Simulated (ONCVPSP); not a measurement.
# Pseudopotential generation for gadolinium: ONCV, LDA (Perdew-Wang 92)

Aim: build the potential from the settings below, then test how well it stands in for the atom: other configurations, scattering, ghost states and the plane-wave cutoff that it needs.

Program: ONCVPSP 4.0.1. Reference atom: LDA (Perdew-Wang 92), scalar-relativistic, spherical and spin-unpolarised. All values are calculated.

## 1. The design

Typed settings, in words:

```json
{
  "element": "gadolinium (Gd, Z = 64)",
  "type": "optimised norm-conserving Vanderbilt (ONCV)",
  "frozen core": "[Kr] 4d10",
  "valence charge": "18",
  "reference configuration": "4f7 5s2 5p6 5d1 6s1 (charge +1)",
  "partial waves": "5s+6s: rc 1.90 bohr, ncon 4, nbas 7, qcut 5.7 1/bohr, 2 projectors; 5p: rc 2.35 bohr, ncon 3, nbas 7, qcut 6.3 1/bohr, 3 projectors, debl 3 Ha; 5d: rc 2.90 bohr, ncon 4, nbas 9, qcut 5.8 1/bohr, 3 projectors, debl 3.8 Ha; 4f: rc 1.35 bohr, ncon 4, nbas 9, qcut 13.9 1/bohr, 2 projectors, debl 1.3 Ha",
  "local potential": "polynomial inside 1.15 bohr (lpopt 5, dvloc0 0 Ha)",
  "core correction": "not asked for"
}
```

An earlier all-electron run gives the scale for the radii.

All-electron outer shells of the reference configuration (LDA (PZ), scalar-relativistic, ld1.x):

```tsv
shell	level (eV)	outermost node (bohr)	outermost maximum (bohr)
4d	-154.00	0.27	0.56
5s	-56.29	0.65	1.20
5p	-33.77	0.70	1.35
4f	-15.32	–	0.56
6s	-9.55	1.59	3.17
5d	-8.65	0.79	1.95
6p	-5.89	1.90	4.02
```

## 2. The generation run

Contents of Gd.dat:

```
# ATOM AND REFERENCE CONFIGURATION
# atsym  z   nc   nv     iexc    psfile
  Gd 64.00    9    5  -001012      upf
#
#   n    l    f
    1    0    2.00
    2    0    2.00
    2    1    6.00
    3    0    2.00
    3    1    6.00
    3    2   10.00
    4    0    2.00
    4    1    6.00
    4    2   10.00
    4    3    7.00
    5    0    2.00
    5    1    6.00
    5    2    1.00
    6    0    1.00
#
# PSEUDOPOTENTIAL AND OPTIMIZATION
# lmax
    3
#
#   l,   rc,      ep,       ncon, nbas, qcut
    0    1.90    0.00    4    7    5.70
    1    2.35    0.00    3    7    6.30
    2    2.90    0.00    4    9    5.80
    3    1.35    0.00    4    9   13.90
#
# LOCAL POTENTIAL
# lloc, lpopt,  rc(5),   dvloc0
    4    5    1.15    0.00
#
# VANDERBILT-KLEINMAN-BYLANDER PROJECTORs
# l, nproj, debl
    0    2    2.10
    1    3    3.00
    2    3    3.80
    3    2    1.30
#
# MODEL CORE CHARGE
# icmod, fcfact, rcfact
    0    0.00    0.00
#
# LOG DERIVATIVE ANALYSIS
# epsh1, epsh2, depsh
   -4.00    5.00    0.02
#
# OUTPUT GRID
# rlmax, drl
    6.00    0.01
#
# TEST CONFIGURATIONS
# ncnf
    4
# nvcnf
#   n    l    f
    5
    4    3    7.00
    5    0    2.00
    5    1    6.00
    5    2    1.00
    6    0    2.00
#
    5
    4    3    7.00
    5    0    2.00
    5    1    6.00
    5    2    1.00
    6    0    0.00
#
    5
    4    3    7.00
    5    0    2.00
    5    1    6.00
    5    2    0.00
    6    0    0.00
#
    5
    4    3    7.00
    5    0    1.00
    5    1    6.00
    5    2    1.00
    6    0    2.00
#
```

Started as:

```sh
$ oncvpsp.x < Gd.dat > Gd.out
```

What the program wrote to Gd.out (without the consistency checks and plot data):

```text
ONCVPSP  (Optimized Norm-Conservinng Vanderbilt PSeudopotential)
scalar-relativistic version 4.0.1

#   n    l    f        energy (Ha)
    1    0    2.00    -1.8398201E+03
    2    0    2.00    -3.0401721E+02
    2    1    6.00    -2.7068340E+02
    3    0    2.00    -6.7562587E+01
    3    1    6.00    -5.7236504E+01
    3    2   10.00    -4.3575724E+01
    4    0    2.00    -1.3777768E+01
    4    1    6.00    -1.0371802E+01
    4    2   10.00    -5.6595485E+00
    4    3    7.00    -5.6322899E-01
    5    0    2.00    -2.0689895E+00
    5    1    6.00    -1.2411882E+00
    5    2    1.00    -3.1765592E-01
    6    0    1.00    -3.5074742E-01

Reference configufation results
  iterations    31
  all-electron total energy (Ha)   -1.12633143D+04

Begin loop to  construct optimized pseudo wave functions
and semi-local pseudopoentials for all angular momenta

Calculating optimized projector #   1

 for l=   0

    Fraction of norm inside rc  0.897497
    Optimizing pswf for qcut=   5.70 a_B^-1,  ecut=  16.26 Ha
    Residual kinetic energy error=  6.00D-05 Ha

    Energy error per electron        Cutoff
         Ha          eV             Ha
         0.01000     0.27211       10.30
         0.00100     0.02721       13.20
         0.00010     0.00272       16.11
         0.00001     0.00027       32.75

Calculating optimized projector #   2

 for l=   0

    Fraction of norm inside rc  0.056592
    Optimizing pswf for qcut=   5.70 a_B^-1,  ecut=  16.26 Ha
    Residual kinetic energy error=  4.04D-05 Ha

    Energy error per electron        Cutoff
         Ha          eV             Ha
         0.01000     0.27211        8.31
         0.00100     0.02721       12.33
         0.00010     0.00272       15.23
         0.00001     0.00027       23.77

   Wellstate for l =  1  n =  8
     eigenvalue =   1.7588
     asymptotic potential =   2.2588
     half-point radius =  4.9156

   Wellstate for l =  1  n =  9
     eigenvalue =   4.7588
     asymptotic potential =   5.2588
     half-point radius =  4.0489

Calculating optimized projector #   1

 for l=   1

    Fraction of norm inside rc  0.914568
    Optimizing pswf for qcut=   6.30 a_B^-1,  ecut=  19.83 Ha
    Residual kinetic energy error=  7.13D-08 Ha

    Energy error per electron        Cutoff
         Ha          eV             Ha
         0.01000     0.27211        5.28
         0.00100     0.02721        6.96
         0.00010     0.00272       11.74
         0.00001     0.00027       15.16

Calculating optimized projector #   2

 for l=   1

    Fraction of norm inside rc  0.124945
    Optimizing pswf for qcut=   6.30 a_B^-1,  ecut=  19.83 Ha
    Residual kinetic energy error=  5.28D-07 Ha

    Energy error per electron        Cutoff
         Ha          eV             Ha
         0.01000     0.27211        5.52
         0.00100     0.02721        7.89
         0.00010     0.00272       14.62
         0.00001     0.00027       17.08

Calculating optimized projector #   3

 for l=   1

    Fraction of norm inside rc  0.096167
    Optimizing pswf for qcut=   6.30 a_B^-1,  ecut=  19.83 Ha
    Residual kinetic energy error=  4.92D-05 Ha

    Energy error per electron        Cutoff
         Ha          eV             Ha
         0.01000     0.27211       10.31
         0.00100     0.02721       13.85
         0.00010     0.00272       18.24
         0.00001     0.00027       37.21

   Wellstate for l =  2  n =  9
     eigenvalue =   3.4823
     asymptotic potential =   3.9823
     half-point radius =  5.1061

   Wellstate for l =  2  n = 11
     eigenvalue =   7.2823
     asymptotic potential =   7.7823
     half-point radius =  4.9240

Calculating optimized projector #   1

 for l=   2

    Fraction of norm inside rc  0.686719
    Optimizing pswf for qcut=   5.80 a_B^-1,  ecut=  16.82 Ha
    Residual kinetic energy error=  4.59D-09 Ha

    Energy error per electron        Cutoff
         Ha          eV             Ha
         0.01000     0.27211        6.18
         0.00100     0.02721        8.64
         0.00010     0.00272       10.76
         0.00001     0.00027       12.57

Calculating optimized projector #   2

 for l=   2

    Fraction of norm inside rc  0.134833
    Optimizing pswf for qcut=   5.80 a_B^-1,  ecut=  16.82 Ha
    Residual kinetic energy error=  3.38D-07 Ha

    Energy error per electron        Cutoff
         Ha          eV             Ha
         0.01000     0.27211        9.06
         0.00100     0.02721       11.71
         0.00010     0.00272       13.25
         0.00001     0.00027       14.46

Calculating optimized projector #   3

 for l=   2

    Fraction of norm inside rc  0.108871
    Optimizing pswf for qcut=   5.80 a_B^-1,  ecut=  16.82 Ha
    Residual kinetic energy error=  2.31D-04 Ha

    Energy error per electron        Cutoff
         Ha          eV             Ha
         0.01000     0.27211       11.30
         0.00100     0.02721       12.41
         0.00010     0.00272       21.46
         0.00001     0.00027       37.70

   Wellstate for l =  3  n =  5
     eigenvalue =   0.7368
     asymptotic potential =   1.2368
     half-point radius =  3.2371

Calculating optimized projector #   1

 for l=   3

    Fraction of norm inside rc  0.868412
    Optimizing pswf for qcut=  13.91 a_B^-1,  ecut=  96.75 Ha
    Residual kinetic energy error=  8.14D-07 Ha

    Energy error per electron        Cutoff
         Ha          eV             Ha
         0.01000     0.27211       67.22
         0.00100     0.02721       76.86
         0.00010     0.00272       84.81
         0.00001     0.00027       90.33

Calculating optimized projector #   2

 for l=   3

    Fraction of norm inside rc  0.064989
    Optimizing pswf for qcut=  13.91 a_B^-1,  ecut=  96.75 Ha
    Residual kinetic energy error=  6.42D-07 Ha

    Energy error per electron        Cutoff
         Ha          eV             Ha
         0.01000     0.27211       60.67
         0.00100     0.02721       72.80
         0.00010     0.00272       82.16
         0.00001     0.00027       89.39

Construct Vanderbilt / Kleinmman-Bylander projectors

B matrix Hermiticity error, ll=   0
   1   2    1.6759E-04

  Orthonormal projector coefficients  1.2994E+01  1.5234E+00

B matrix Hermiticity error, ll=   1
   1   2    2.4414E-04
   1   3   -4.4342E-04
   2   3    1.6493E-04

  Orthonormal projector coefficients  1.1118E+01  2.1916E+00  2.2296E-01

B matrix Hermiticity error, ll=   2
   1   2   -1.3014E-04
   1   3   -3.5646E-04
   2   3   -1.6966E-04

  Orthonormal projector coefficients  8.3966E+00  1.6990E+00  1.2329E-01

B matrix Hermiticity error, ll=   3
   1   2    2.4685E-04

  Orthonormal projector coefficients -1.6366E+01 -5.1444E+00

Pseudoatom total energy -108.392964

Diagnostic tests using Vanderbilt-Kleinman-Bylander pseudopotentials
  1 or more projectors used as specified by nproj input data

   l    rcore       rmatch      e in        delta e   norm test  slope test

   0   1.9098622   1.9678498  -2.0689895  -0.0000060   1.0000771   1.0000749
   0   1.9098622   1.9678498  -0.3507474   0.0000035   1.0000390   1.0000310

   1   2.3546771   2.4261702  -1.2411882  -0.0000002   1.0000990   1.0001015
   1   2.3546771   2.4261702   1.7588118   0.0000428   1.0001825   1.0001825
   1   2.3546771   2.4261702   4.7588118   0.0000663   1.0003639   1.0003639

   2   2.9030913   2.9912354  -0.3176559  -0.0000000   0.9999991   1.0000038
   2   2.9030913   2.9912354   3.4823441   0.0000224   1.0001273   1.0001273
   2   2.9030913   2.9912354   7.2823441   0.0000124   1.0001675   1.0001675

   3   1.3580543   1.3992878  -0.5632290  -0.0000002   1.0002859   1.0002838
   3   1.3580543   1.3992878   0.7367710   0.0000216   1.0004525   1.0004525

 Testing for bound ghosts
   n   l    E NL Schr. Eq   E Basis Diag.   E Cutoff

   1   0       -2.068995       -2.068993     52.02
       0                       -1.536315     52.02  WARNING - GHOST(-)
   2   0       -0.350744       -0.306656     52.02

   2   1       -1.241188       -1.241187     54.86

   3   2       -0.317656       -0.317399     65.76

   4   3       -0.563229       -0.562248    267.88

 Testing for highly-localized positive-energy ghosts
       l    <radius>/rc     E Basis Diag.   E Cutoff

       1        0.607158        8.053493     54.86  WARNING - GHOST(+)

Test configuration 0

   n   l     f        eae           eps        diff
   1   0  2.0000-1839.82009663
   2   0  2.0000 -304.01721131
   2   1  6.0000 -270.68339737
   3   0  2.0000  -67.56258686
   3   1  6.0000  -57.23650401
   3   2 10.0000  -43.57572353
   4   0  2.0000  -13.77776827
   4   1  6.0000  -10.37180183
   4   2 10.0000   -5.65954852
   4   3  7.0000   -0.56322899   -0.56322916   -1.70D-07
   5   0  2.0000   -2.06898949   -2.06899546   -5.97D-06
   5   1  6.0000   -1.24118815   -1.24118837   -2.17D-07
   5   2  1.0000   -0.31765592   -0.31765597   -4.79D-08
   6   0  1.0000   -0.35074742   -0.35074391    3.51D-06

    Total energies and differences
      AE_ref= -1.12633143D+04  AE_tst= -1.12633143D+04  dif=  0.00D+00
      PS_ref= -1.08392964D+02  PS_tst= -1.08392964D+02  dif= -1.06D-10
      PSP excitation error=  1.06D-10

Test configuration 1

   n   l     f        eae           eps        diff
   1   0  2.0000-1839.58252182
   2   0  2.0000 -303.78076381
   2   1  6.0000 -270.44687651
   3   0  2.0000  -67.32651584
   3   1  6.0000  -57.00042474
   3   2 10.0000  -43.33965182
   4   0  2.0000  -13.54158112
   4   1  6.0000  -10.13558318
   4   2 10.0000   -5.42331933
   4   3  7.0000   -0.32718721   -0.32666284    5.24D-04
   5   0  2.0000   -1.83279026   -1.83274820    4.21D-05
   5   1  6.0000   -1.00566899   -1.00568394   -1.50D-05
   5   2  1.0000   -0.09886336   -0.09889842   -3.51D-05
   6   0  2.0000   -0.15689338   -0.15688490    8.48D-06

    Total energies and differences
      AE_ref= -1.12633143D+04  AE_tst= -1.12635660D+04  dif= -2.52D-01
      PS_ref= -1.08392964D+02  PS_tst= -1.08644753D+02  dif= -2.52D-01
      PSP excitation error=  5.96D-05

Test configuration 2

   n   l     f        eae           eps        diff
   1   0  2.0000-1840.09721170
   2   0  2.0000 -304.29259313
   2   1  6.0000 -270.95890160
   3   0  2.0000  -67.83707025
   3   1  6.0000  -57.51100440
   3   2 10.0000  -43.85025930
   4   0  2.0000  -14.05243533
   4   1  6.0000  -10.64653880
   4   2 10.0000   -5.93433578
   4   3  7.0000   -0.83755099   -0.83827953   -7.29D-04
   5   0  2.0000   -2.34336610   -2.34339444   -2.83D-05
   5   1  6.0000   -1.51360739   -1.51356618    4.12D-05
   5   2  1.0000   -0.56611276   -0.56604832    6.44D-05

    Total energies and differences
      AE_ref= -1.12633143D+04  AE_tst= -1.12628597D+04  dif=  4.55D-01
      PS_ref= -1.08392964D+02  PS_tst= -1.07938233D+02  dif=  4.55D-01
      PSP excitation error= -1.17D-04

Test configuration 3

   n   l     f        eae           eps        diff
   1   0  2.0000-1840.51422000
   2   0  2.0000 -304.71159954
   2   1  6.0000 -271.37796884
   3   0  2.0000  -68.25138232
   3   1  6.0000  -57.92537975
   3   2 10.0000  -44.26542589
   4   0  2.0000  -14.46681500
   4   1  6.0000  -11.06125322
   4   2 10.0000   -6.34962866
   4   3  7.0000   -1.25075245   -1.24922626    1.53D-03
   5   0  2.0000   -2.75414302   -2.75313505    1.01D-03
   5   1  6.0000   -1.91361833   -1.91324034    3.78D-04

    Total energies and differences
      AE_ref= -1.12633143D+04  AE_tst= -1.12621231D+04  dif=  1.19D+00
      PS_ref= -1.08392964D+02  PS_tst= -1.07201463D+02  dif=  1.19D+00
      PSP excitation error= -2.64D-04

Test configuration 4

   n   l     f        eae           eps        diff
   1   0  2.0000-1840.07129001
   2   0  2.0000 -304.25585911
   2   1  6.0000 -270.92313696
   3   0  2.0000  -67.79066825
   3   1  6.0000  -57.46478247
   3   2 10.0000  -43.80480878
   4   0  2.0000  -14.00798828
   4   1  6.0000  -10.60264967
   4   2 10.0000   -5.89037182
   4   3  7.0000   -0.78280213   -0.78775239   -4.95D-03
   5   0  1.0000   -2.26212536   -2.26233207   -2.07D-04
   5   1  6.0000   -1.41197312   -1.41298826   -1.02D-03
   5   2  1.0000   -0.42123792   -0.42046275    7.75D-04
   6   0  2.0000   -0.40129317   -0.40133225   -3.91D-05

    Total energies and differences
      AE_ref= -1.12633143D+04  AE_tst= -1.12615261D+04  dif=  1.79D+00
      PS_ref= -1.08392964D+02  PS_tst= -1.06603585D+02  dif=  1.79D+00
      PSP excitation error= -1.13D-03
```

It took 8 s on 1 thread of Intel Xeon Platinum 8375C at 2.90GHz, shared host.

Partial waves on a coarse radial grid (AE all-electron, PS pseudo):

```csv
r (bohr),5d AE,5d PS,5s AE,5s PS
0.145,0.1832,0.0018,0.2846,0.0831
0.290,-0.0707,0.0139,-0.0800,0.1840
0.435,-0.2717,0.0442,-0.5539,0.3131
0.580,-0.2396,0.0960,-0.2699,0.4685
0.725,-0.0833,0.1680,0.2601,0.6349
0.870,0.1020,0.2545,0.6921,0.7881
1.015,0.2707,0.3471,0.9390,0.9030
1.160,0.4070,0.4369,1.0257,0.9616
1.305,0.5090,0.5160,1.0037,0.9578
1.450,0.5804,0.5793,0.9195,0.8987
1.595,0.6264,0.6243,0.8068,0.8012
1.740,0.6524,0.6516,0.6869,0.6863
1.885,0.6629,0.6632,0.5722,0.5721
2.030,0.6615,0.6623,0.4688,0.4688
2.175,0.6515,0.6522,0.3794,0.3794
2.320,0.6351,0.6354,0.3040,0.3040
2.465,0.6141,0.6142,0.2416,0.2416
2.610,0.5901,0.5901,0.1908,0.1908
2.755,0.5640,0.5640,0.1499,0.1499
2.900,0.5368,0.5368,0.1173,0.1173
3.045,0.5089,0.5089,0.0914,0.0914
3.190,0.4810,0.4810,0.0710,0.0710
3.335,0.4533,0.4533,0.0550,0.0550
3.480,0.4261,0.4261,0.0425,0.0425
3.625,0.3997,0.3997,0.0328,0.0328
3.770,0.3740,0.3740,0.0252,0.0252
```

## 3. Transferability, from the output's test configurations

Energies count from the reference configuration 4f7 5s2 5p6 5d1 6s1; the error is all-electron less pseudo.

```csv
valence configuration,charge,ΔE all-electron (eV),error AE − PS (meV)
4f7 5s2 5p6 5d1 6s2,0,-6.850,+1.6
4f7 5s2 5p6 5d1 6s0,+2,12.371,-3.2
4f7 5s2 5p6 5d0 6s0,+3,32.415,-7.2
4f7 5s1 5p6 5d1 6s2,+1,48.661,-31
```

## 4. Does it scatter like the atom?

Taken from the files of the generation run. The phase is arctan(r·R′/R) of the radial function R, unwrapped, with energies in Ha. A pole is an energy at which the radial function vanishes at the test radius. The pseudo phase is shifted by a multiple of π to meet the all-electron one at the reference energy. Levels narrower than the energy grid can be missing from the poles. The last column is the largest difference on the grid between −0.5 and +0.5 Ha.

```tsv
channel	radius (bohr)	reference (Ha)	poles AE	poles PS	window around the reference with phases within 0.05 rad (Ha)	largest difference near zero (rad)
s	1.93	-0.35	-1.51	-1.54, -1.51	above -1.5	0.000
p	2.38	-1.24	-0.96, 3.51	-0.96, 3.51	the whole range	0.000
d	2.94	-0.32	0.02, 2.73	0.03, 2.73	the whole range	0.001
f	1.37	-0.56	-0.01	-0.01	the whole range	0.000
```

Phases (rad) along the scan:

```
E (Ha)    d AE    d PS    f AE    f PS
 -3.98   1.427   1.427   1.222   1.222
 -3.50   1.414   1.414   1.187   1.187
 -3.02   1.399   1.399   1.138   1.138
 -2.54   1.377   1.377   1.065   1.065
 -2.06   1.345   1.345   0.938   0.938
 -1.58   1.290   1.290   0.661   0.661
 -1.10   1.168   1.168  -0.134  -0.134
 -0.62   0.496   0.496  -1.131  -1.131
 -0.14  -1.431  -1.430  -1.513  -1.513
  0.34  -1.756  -1.755  -1.694  -1.694
  0.82  -2.334  -2.330  -1.825  -1.825
  1.30  -4.199  -4.197  -1.955  -1.955
  1.78  -4.540  -4.540  -2.118  -2.118
  2.26  -4.649  -4.648  -2.365  -2.364
  2.74  -4.714  -4.714  -2.773  -2.769
  3.22  -4.774  -4.774  -3.340  -3.330
  3.70  -4.858  -4.858  -3.822  -3.812
  4.18  -5.092  -5.092  -4.115  -4.106
  4.66  -6.974  -6.971  -4.287  -4.279
```

## 5. Convergence and ghost test

From the same output: the cutoffs (Ha) at which the residual kinetic energy of the hardest occupied pseudo-wave falls to 1 and 0.1 mHa per electron are 77 Ha and 85 Ha.

The program's own ghost test: GHOST(-) flagged for s at -41.8 eV; GHOST(+) flagged for p at 219.1 eV.

Cutoff (Ha) at which the first wave of each channel reaches a given error (Ha per electron):

```csv
error,s,p,d,f
1.0e-02,10.3,5.3,6.2,67.2
3.2e-03,11.8,6.1,7.4,72.3
1.0e-03,13.2,7.0,8.6,76.9
3.2e-04,14.4,7.8,9.8,80.7
1.0e-04,16.1,11.7,10.8,84.8
3.2e-05,21.4,13.6,11.7,87.5
1.0e-05,32.8,15.2,12.6,90.3
```

## 6. Results

| quantity | value |
| --- | --- |
| cutoffs for 1 and 0.1 mHa per electron, occupied waves | 77 Ha and 85 Ha |
| bound ghosts | s at -41.81 eV |
| GHOST(+) flags | p at 219 eV |
| largest test error (AE − PS) | -31 meV, for 4f7 5s1 5p6 5d1 6s2 |
| largest phase difference near zero energy, channels read | 0.001 rad |

**Reading.** A bound ghost (s) makes it unfit for use: electrons can fall into a state that the atom doesn't have. By total energies transferability is fair: the largest error is 31 meV on 48.7 eV, for 4f7 5s1 5p6 5d1 6s2. That test lies far up in energy; among those under 40 eV, nearer to bonding, the largest error is 7.2 meV. The potential is very hard: the looser tolerance needs 77 Ha. At the looser tolerance the 4f wave is the slowest; 5s needs 13 Ha. Near zero energy the phases of the channels with partial waves agree within 0.001 rad. The program also flags highly localised states, GHOST(+) (p).
